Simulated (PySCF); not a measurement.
**C2H6OSi2: core binding energies at several levels of theory**

How much do the core binding energies of C2H6OSi2 (`C#C[SiH2][SiH2]O`) depend on the level of theory, and what does each level cost?

Computed with PySCF 2.14.0, with density-fitted response routines of our own, on a single molecule in the gas phase. Atoms count from 0, in the outputs and in this text.

## (1) Starting geometry

11 atoms, charge 0, multiplicity 1; geometry from: PBE0-D3(BJ)/def2-SVP.

Bonds of the start (Å): C0–C1 1.22, C1–Si2 1.84, Si2–Si3 2.36, Si3–O4 1.67, C0–H5 1.08, Si2–H6 1.49, Si2–H7 1.49, Si3–H8 1.49, Si3–H9 1.50, O4–H10 0.97.

## (2) Core holes by ΔSCF: SCAN, X2C

Job settings and geometry (Å):

```
{"job": {"kind": "xps"}, "charge": 0, "multiplicity": 1}
C      2.178907     0.101465     1.305489
C      1.480513    -0.385610     0.433328
Si     0.286892    -0.998675    -0.829902
Si    -1.479996     0.535416    -0.545775
O     -1.448869     0.966318     1.066264
H      2.818747     0.513729     2.066216
H     -0.084320    -2.405739    -0.493004
H      0.929558    -0.969279    -2.177749
H     -2.820322    -0.046033    -0.838264
H     -1.257067     1.701569    -1.458618
H     -0.565920     0.961112     1.456252
```

Level: delta-SCF UKS SCAN, pcX-2 on the ionised atom, pcseg-1 elsewhere, spin-free X2C.

Started as:

```sh
$ OMP_NUM_THREADS=1 python probes_run.py task.json out
```

The driver reads the jobs from task.json and runs them one after another.

Standard output:

```text
ground state, core basis on atom 0 (C), 139 functions
  cycle   1  E = -734.94737519  |g| = 7.65e-01
  cycle   2  E = -734.57193324  |g| = 1.52e+00
  cycle   3  E = -735.06297224  |g| = 1.78e-01
  cycle   4  E = -735.06983248  |g| = 6.58e-02
  cycle   5  E = -735.07058030  |g| = 4.23e-02
  cycle   6  E = -735.07103276  |g| = 1.58e-02
  cycle   7  E = -735.07110171  |g| = 1.43e-03
  cycle   8  E = -735.07110428  |g| = 2.68e-04
  E(ground) = -735.14087447 Eh
hole in C 1s of atom 0
  cycle   1  E = -723.80543784  |g| = 1.50e+00
  cycle   2  E = -719.84032057  |g| = 2.54e+00
  cycle   3  E = -723.83325409  |g| = 9.27e-01
  cycle   4  E = -724.12514508  |g| = 7.39e-01
  cycle   5  E = -724.34405692  |g| = 3.04e-01
  cycle   6  E = -724.38717175  |g| = 7.58e-02
  cycle   7  E = -724.39023924  |g| = 4.14e-02
  cycle   8  E = -724.39112387  |g| = 1.45e-02
  cycle   9  E = -724.39143255  |g| = 7.90e-03
  cycle  10  E = -724.39159255  |g| = 4.69e-03
  cycle  11  E = -724.39166113  |g| = 2.03e-03
  cycle  12  E = -724.39166691  |g| = 9.67e-04
  cycle  13  E = -724.39166703  |g| = 2.53e-04
  E(ion) = -724.45982316 Eh   <S^2> = 0.8496   hole on atom = 1.000   binding energy = 290.646 eV
ground state, core basis on atom 1 (C), 139 functions
  cycle   1  E = -735.07158820  |g| = 6.60e-02
  cycle   2  E = -735.06923289  |g| = 1.00e-01
  cycle   3  E = -735.07128055  |g| = 4.79e-02
  cycle   4  E = -735.07190358  |g| = 5.67e-03
  cycle   5  E = -735.07191117  |g| = 1.68e-03
  cycle   6  E = -735.07190966  |g| = 2.13e-04
  E(ground) = -735.14153421 Eh
hole in C 1s of atom 1
  cycle   1  E = -723.81661281  |g| = 1.51e+00
  cycle   2  E = -719.60445474  |g| = 2.72e+00
  cycle   3  E = -723.80615917  |g| = 9.72e-01
  cycle   4  E = -724.16784385  |g| = 7.05e-01
  cycle   5  E = -724.35708785  |g| = 2.84e-01
  cycle   6  E = -724.38456290  |g| = 1.24e-01
  cycle   7  E = -724.39471714  |g| = 3.05e-02
  cycle   8  E = -724.39551674  |g| = 1.21e-02
  cycle   9  E = -724.39589385  |g| = 8.22e-03
  cycle  10  E = -724.39613793  |g| = 5.01e-03
  cycle  11  E = -724.39621846  |g| = 2.21e-03
  cycle  12  E = -724.39622552  |g| = 8.45e-04
  cycle  13  E = -724.39622757  |g| = 2.48e-04
  E(ion) = -724.46387979 Eh   <S^2> = 0.8678   hole on atom = 1.000   binding energy = 290.554 eV
ground state, core basis on atom 2 (Si), 150 functions
  cycle   1  E = -735.16030722  |g| = 2.87e-01
  cycle   2  E = -735.15904152  |g| = 7.99e-02
  cycle   3  E = -735.15004051  |g| = 1.95e-01
  cycle   4  E = -735.16056554  |g| = 1.36e-02
  cycle   5  E = -735.16059644  |g| = 3.11e-03
  cycle   6  E = -735.16059741  |g| = 6.94e-04
  cycle   7  E = -735.16059896  |g| = 1.87e-04
  E(ground) = -735.18816110 Eh
hole in Si 1s of atom 2
  cycle   1  E = -666.21977048  |g| = 4.35e+00
  cycle   2  E = -665.75118760  |g| = 2.37e+00
  cycle   3  E = -665.92193665  |g| = 1.47e+00
  cycle   4  E = -667.01021960  |g| = 7.04e-01
  cycle   5  E = -667.22220711  |g| = 3.47e-01
  cycle   6  E = -667.28068369  |g| = 1.26e-01
  cycle   7  E = -667.28655013  |g| = 3.97e-02
  cycle   8  E = -667.28725472  |g| = 1.11e-02
  cycle   9  E = -667.28733113  |g| = 2.74e-03
  cycle  10  E = -667.28733663  |g| = 6.97e-04
  cycle  11  E = -667.28733842  |g| = 3.15e-04
  E(ion) = -667.32294288 Eh   <S^2> = 0.7524   hole on atom = 1.000   binding energy = 1846.707 eV
hole in Si 2p of atom 2
  cycle   1  E = -730.87817926  |g| = 1.24e+00
  cycle   2  E = -730.38010402  |g| = 1.34e+00
  cycle   3  E = -730.87951243  |g| = 7.63e-01
  cycle   4  E = -731.17581826  |g| = 2.53e-01
  cycle   5  E = -731.20151602  |g| = 1.33e-01
  cycle   6  E = -731.20915854  |g| = 4.80e-02
  cycle   7  E = -731.21023785  |g| = 1.17e-02
  cycle   8  E = -731.21029935  |g| = 3.72e-03
  cycle   9  E = -731.21030976  |g| = 8.22e-04
  cycle  10  E = -731.21031040  |g| = 4.04e-04
  E(ion) = -731.24933755 Eh   <S^2> = 0.7521   hole on atom = 1.002   binding energy = 107.181 eV
  2p3/2 = 106.949 eV   2p1/2 = 107.572 eV
ground state, core basis on atom 3 (Si), 150 functions
  cycle   1  E = -735.16718179  |g| = 2.89e-01
  cycle   2  E = -735.16730681  |g| = 4.21e-02
  cycle   3  E = -735.16733320  |g| = 3.10e-02
  cycle   4  E = -735.16747615  |g| = 1.03e-02
  cycle   5  E = -735.16750383  |g| = 3.84e-03
  cycle   6  E = -735.16750612  |g| = 6.41e-04
  cycle   7  E = -735.16750765  |g| = 1.55e-04
  E(ground) = -735.19478382 Eh
hole in Si 1s of atom 3
  cycle   1  E = -666.22121999  |g| = 4.35e+00
  cycle   2  E = -664.54058918  |g| = 2.52e+00
  cycle   3  E = -658.22181435  |g| = 3.10e+00
  cycle   4  E = -666.99718678  |g| = 7.30e-01
  cycle   5  E = -667.08409875  |g| = 6.87e-01
  cycle   6  E = -667.26405641  |g| = 1.75e-01
  cycle   7  E = -667.27380108  |g| = 1.28e-01
  cycle   8  E = -667.28135063  |g| = 5.60e-02
  cycle   9  E = -667.28299703  |g| = 7.67e-03
  cycle  10  E = -667.28303169  |g| = 1.15e-03
  cycle  11  E = -667.28303051  |g| = 4.47e-04
  E(ion) = -667.31821239 Eh   <S^2> = 0.7524   hole on atom = 1.000   binding energy = 1847.016 eV
hole in Si 2p of atom 3
  cycle   1  E = -730.88174998  |g| = 1.23e+00
  cycle   2  E = -729.68428910  |g| = 1.58e+00
  cycle   3  E = -730.94335177  |g| = 5.96e-01
  cycle   4  E = -731.18575566  |g| = 2.02e-01
  cycle   5  E = -731.16004883  |g| = 2.93e-01
  cycle   6  E = -731.20796925  |g| = 3.92e-02
  cycle   7  E = -731.20881374  |g| = 1.31e-02
  cycle   8  E = -731.20888541  |g| = 7.17e-03
  cycle   9  E = -731.20890737  |g| = 1.67e-03
  cycle  10  E = -731.20890922  |g| = 3.15e-04
  E(ion) = -731.24761458 Eh   <S^2> = 0.7519   hole on atom = 1.002   binding energy = 107.408 eV
  2p3/2 = 107.169 eV   2p1/2 = 107.793 eV
ground state, core basis on atom 4 (O), 139 functions
  cycle   1  E = -735.09991924  |g| = 9.85e-02
  cycle   2  E = -735.09933015  |g| = 6.91e-02
  cycle   3  E = -735.09956717  |g| = 6.13e-02
  cycle   4  E = -735.10021339  |g| = 9.23e-03
  cycle   5  E = -735.10023404  |g| = 4.77e-03
  cycle   6  E = -735.10024013  |g| = 3.41e-04
  E(ground) = -735.16673427 Eh
hole in O 1s of atom 4
  cycle   1  E = -714.49511533  |g| = 2.22e+00
  cycle   2  E = -713.42353238  |g| = 2.40e+00
  cycle   3  E = -715.16563237  |g| = 5.31e-01
  cycle   4  E = -715.22920859  |g| = 3.49e-01
  cycle   5  E = -715.29515296  |g| = 1.90e-01
  cycle   6  E = -715.31092365  |g| = 9.61e-02
  cycle   7  E = -715.31585518  |g| = 1.03e-02
  cycle   8  E = -715.31592308  |g| = 3.10e-03
  cycle   9  E = -715.31593072  |g| = 1.05e-03
  cycle  10  E = -715.31593150  |g| = 3.23e-04
  E(ion) = -715.38329297 Eh   <S^2> = 0.7618   hole on atom = 1.000   binding energy = 538.335 eV
```

Run time: 54 s. Hardware: 1 thread of Arm Neoverse N1, shared host; peak memory 0.49 GiB.

The holes in one table. −ε is the ground-state orbital energy:

```
       hole  stands for                   environment  ΔSCF (eV; 2p as the shell's mean)  −ε (eV)   ⟨S²⟩
  C1s on C0          C0        terminal alkyne carbon                             290.65    274.2  0.850
  C1s on C1          C1                 alkyne carbon                  290.55 (doubtful)    273.9  0.868
Si1s on Si2         Si2  silicon bonded to C, Si, 2 H                            1846.71   1793.8  0.752
Si2p on Si2         Si2  silicon bonded to C, Si, 2 H                             107.16     96.6  0.752
Si1s on Si3         Si3  silicon bonded to O, Si, 2 H                            1847.02   1793.9  0.752
Si2p on Si3         Si3  silicon bonded to O, Si, 2 H                             107.38     96.7  0.752
  O1s on O4          O4        oxygen bonded to Si, H                             538.33    516.7  0.762
```

Doubtful: the ion did not converge, its hole moved, or its ⟨S²⟩ is well above 0.75. Rows just under that mark are hardly safer.

With the spin-orbit splitting: Si2 2p3/2 106.95, 2p1/2 107.57 eV; Si3 2p3/2 107.17, 2p1/2 107.79 eV. The table gives each 2p level as the mean over the whole 2p shell (two parts 2p3/2, one part 2p1/2), which differs a little from the single hole in the log.

## (3) Core holes by ΔSCF: B3LYP, X2C

Same as in step 2 but for these lines:

```diff
@@ -1,2 +1,2 @@
-{"job": {"kind": "xps"}, "charge": 0, "multiplicity": 1}
+{"job": {"kind": "xps", "xc": "B3LYP"}, "charge": 0, "multiplicity": 1}
 C      2.178907     0.101465     1.305489
```

Method: delta-SCF UKS B3LYP, pcX-2 on the ionised atom, pcseg-1 elsewhere, spin-free X2C.

Standard output:

```text
ground state, core basis on atom 0 (C), 139 functions
  cycle   1  E = -735.08298255  |g| = 7.57e-01
  cycle   2  E = -734.83189238  |g| = 1.34e+00
  cycle   3  E = -735.19590628  |g| = 1.21e-01
  cycle   4  E = -735.19889606  |g| = 4.71e-02
  cycle   5  E = -735.19948849  |g| = 1.00e-02
  cycle   6  E = -735.19950581  |g| = 7.17e-03
  cycle   7  E = -735.19951846  |g| = 1.07e-03
  cycle   8  E = -735.19951798  |g| = 1.13e-04
  E(ground) = -735.19915000 Eh
hole in C 1s of atom 0
  cycle   1  E = -723.93670674  |g| = 1.51e+00
  cycle   2  E = -720.63725326  |g| = 2.51e+00
  cycle   3  E = -724.16740858  |g| = 7.29e-01
  cycle   4  E = -724.33055817  |g| = 6.32e-01
  cycle   5  E = -724.49234113  |g| = 2.01e-01
  cycle   6  E = -724.51089591  |g| = 4.14e-02
  cycle   7  E = -724.51178487  |g| = 2.22e-02
  cycle   8  E = -724.51201275  |g| = 6.68e-03
  cycle   9  E = -724.51206664  |g| = 2.83e-03
  cycle  10  E = -724.51208902  |g| = 1.37e-03
  cycle  11  E = -724.51209778  |g| = 5.35e-04
  cycle  12  E = -724.51209826  |g| = 1.14e-04
  E(ion) = -724.51170265 Eh   <S^2> = 0.7845   hole on atom = 1.000   binding energy = 290.820 eV
ground state, core basis on atom 1 (C), 139 functions
  cycle   1  E = -735.19995764  |g| = 4.55e-02
  cycle   2  E = -735.19946218  |g| = 4.88e-02
  cycle   3  E = -735.19979241  |g| = 3.30e-02
  cycle   4  E = -735.20006741  |g| = 3.73e-03
  cycle   5  E = -735.20007201  |g| = 3.78e-04
  E(ground) = -735.19972383 Eh
hole in C 1s of atom 1
  cycle   1  E = -723.94999598  |g| = 1.51e+00
  cycle   2  E = -721.29963024  |g| = 2.38e+00
  cycle   3  E = -724.25029680  |g| = 6.68e-01
  cycle   4  E = -724.39432111  |g| = 5.41e-01
  cycle   5  E = -724.50581692  |g| = 1.59e-01
  cycle   6  E = -724.51574548  |g| = 6.55e-02
  cycle   7  E = -724.51795208  |g| = 1.55e-02
  cycle   8  E = -724.51811168  |g| = 4.65e-03
  cycle   9  E = -724.51816680  |g| = 2.84e-03
  cycle  10  E = -724.51820291  |g| = 1.10e-03
  cycle  11  E = -724.51820866  |g| = 3.38e-04
  E(ion) = -724.51779945 Eh   <S^2> = 0.7865   hole on atom = 1.000   binding energy = 290.670 eV
ground state, core basis on atom 2 (Si), 150 functions
  cycle   1  E = -735.26111841  |g| = 1.63e-01
  cycle   2  E = -735.26120455  |g| = 3.31e-02
  cycle   3  E = -735.26123641  |g| = 2.03e-02
  cycle   4  E = -735.26127595  |g| = 1.05e-02
  cycle   5  E = -735.26130337  |g| = 1.71e-03
  cycle   6  E = -735.26130463  |g| = 2.62e-04
  E(ground) = -735.26109425 Eh
hole in Si 1s of atom 2
  cycle   1  E = -666.35950076  |g| = 4.39e+00
  cycle   2  E = -666.50918332  |g| = 2.08e+00
  cycle   3  E = -666.84489548  |g| = 1.03e+00
  cycle   4  E = -667.24733956  |g| = 6.10e-01
  cycle   5  E = -667.43184422  |g| = 1.68e-01
  cycle   6  E = -667.44552834  |g| = 5.03e-02
  cycle   7  E = -667.44651012  |g| = 1.88e-02
  cycle   8  E = -667.44665584  |g| = 4.81e-03
  cycle   9  E = -667.44666857  |g| = 5.35e-04
  cycle  10  E = -667.44666940  |g| = 1.24e-04
  E(ion) = -667.44642277 Eh   <S^2> = 0.7518   hole on atom = 1.000   binding energy = 1845.331 eV
hole in Si 2p of atom 2
  cycle   1  E = -730.98726629  |g| = 1.23e+00
  cycle   2  E = -730.81913399  |g| = 1.12e+00
  cycle   3  E = -731.15960002  |g| = 5.53e-01
  cycle   4  E = -731.31003271  |g| = 1.68e-01
  cycle   5  E = -731.32197135  |g| = 6.64e-02
  cycle   6  E = -731.32400412  |g| = 2.25e-02
  cycle   7  E = -731.32421932  |g| = 5.00e-03
  cycle   8  E = -731.32423109  |g| = 6.33e-04
  cycle   9  E = -731.32423268  |g| = 2.30e-04
  E(ion) = -731.32399916 Eh   <S^2> = 0.7520   hole on atom = 1.002   binding energy = 107.134 eV
  2p3/2 = 106.901 eV   2p1/2 = 107.520 eV
ground state, core basis on atom 3 (Si), 150 functions
  cycle   1  E = -735.26799813  |g| = 1.66e-01
  cycle   2  E = -735.26813173  |g| = 3.93e-02
  cycle   3  E = -735.26821330  |g| = 2.29e-02
  cycle   4  E = -735.26828930  |g| = 8.54e-03
  cycle   5  E = -735.26830452  |g| = 1.97e-03
  cycle   6  E = -735.26830624  |g| = 6.61e-04
  cycle   7  E = -735.26830632  |g| = 5.77e-05
  E(ground) = -735.26803602 Eh
hole in Si 1s of atom 3
  cycle   1  E = -666.35964887  |g| = 4.39e+00
  cycle   2  E = -666.44935316  |g| = 2.12e+00
  cycle   3  E = -667.05838341  |g| = 8.07e-01
  cycle   4  E = -667.34630900  |g| = 4.30e-01
  cycle   5  E = -667.40994380  |g| = 2.41e-01
  cycle   6  E = -667.43983819  |g| = 5.81e-02
  cycle   7  E = -667.44120759  |g| = 2.07e-02
  cycle   8  E = -667.44138113  |g| = 4.85e-03
  cycle   9  E = -667.44139515  |g| = 7.00e-04
  cycle  10  E = -667.44139570  |g| = 1.36e-04
  E(ion) = -667.44120503 Eh   <S^2> = 0.7518   hole on atom = 1.000   binding energy = 1845.662 eV
hole in Si 2p of atom 3
  cycle   1  E = -730.99018457  |g| = 1.23e+00
  cycle   2  E = -730.91064007  |g| = 1.06e+00
  cycle   3  E = -731.27570826  |g| = 2.96e-01
  cycle   4  E = -731.30754779  |g| = 1.74e-01
  cycle   5  E = -731.31951191  |g| = 7.20e-02
  cycle   6  E = -731.32202350  |g| = 2.70e-02
  cycle   7  E = -731.32235570  |g| = 3.66e-03
  cycle   8  E = -731.32236233  |g| = 9.59e-04
  cycle   9  E = -731.32236348  |g| = 2.16e-04
  E(ion) = -731.32214325 Eh   <S^2> = 0.7524   hole on atom = 1.002   binding energy = 107.373 eV
  2p3/2 = 107.141 eV   2p1/2 = 107.760 eV
ground state, core basis on atom 4 (O), 139 functions
  cycle   1  E = -735.22737839  |g| = 6.81e-02
  cycle   2  E = -735.22724398  |g| = 3.87e-02
  cycle   3  E = -735.22730192  |g| = 3.58e-02
  cycle   4  E = -735.22751864  |g| = 4.68e-03
  cycle   5  E = -735.22752282  |g| = 2.22e-03
  cycle   6  E = -735.22752376  |g| = 1.47e-04
  E(ground) = -735.22723743 Eh
hole in O 1s of atom 4
  cycle   1  E = -714.63786415  |g| = 2.23e+00
  cycle   2  E = -714.11568866  |g| = 2.22e+00
  cycle   3  E = -715.39589276  |g| = 3.65e-01
  cycle   4  E = -715.43098255  |g| = 1.82e-01
  cycle   5  E = -715.44902491  |g| = 7.87e-02
  cycle   6  E = -715.45157898  |g| = 3.83e-02
  cycle   7  E = -715.45234880  |g| = 2.91e-03
  cycle   8  E = -715.45235407  |g| = 1.02e-03
  cycle   9  E = -715.45235547  |g| = 2.60e-04
  E(ion) = -715.45228330 Eh   <S^2> = 0.7567   hole on atom = 1.000   binding energy = 538.104 eV
```

It took 67 s on 1 thread of Arm Neoverse N1, shared host; peak memory 0.57 GiB.

The holes in one table. −ε is the ground-state orbital energy:

```
       hole  stands for                   environment  ΔSCF (eV; 2p as the shell's mean)  −ε (eV)   ⟨S²⟩
  C1s on C0          C0        terminal alkyne carbon                             290.82    277.6  0.784
  C1s on C1          C1                 alkyne carbon                             290.67    277.2  0.786
Si1s on Si2         Si2  silicon bonded to C, Si, 2 H                            1845.33   1803.3  0.752
Si2p on Si2         Si2  silicon bonded to C, Si, 2 H                             107.11     99.2  0.752
Si1s on Si3         Si3  silicon bonded to O, Si, 2 H                            1845.66   1803.5  0.752
Si2p on Si3         Si3  silicon bonded to O, Si, 2 H                             107.35     99.3  0.752
  O1s on O4          O4        oxygen bonded to Si, H                             538.10    520.9  0.757
```

With the spin-orbit splitting: Si2 2p3/2 106.90, 2p1/2 107.52 eV; Si3 2p3/2 107.14, 2p1/2 107.76 eV. The table gives each 2p level as the mean over the whole 2p shell (two parts 2p3/2, one part 2p1/2), which differs a little from the single hole in the log.

(Continued in part 2 of 4.)
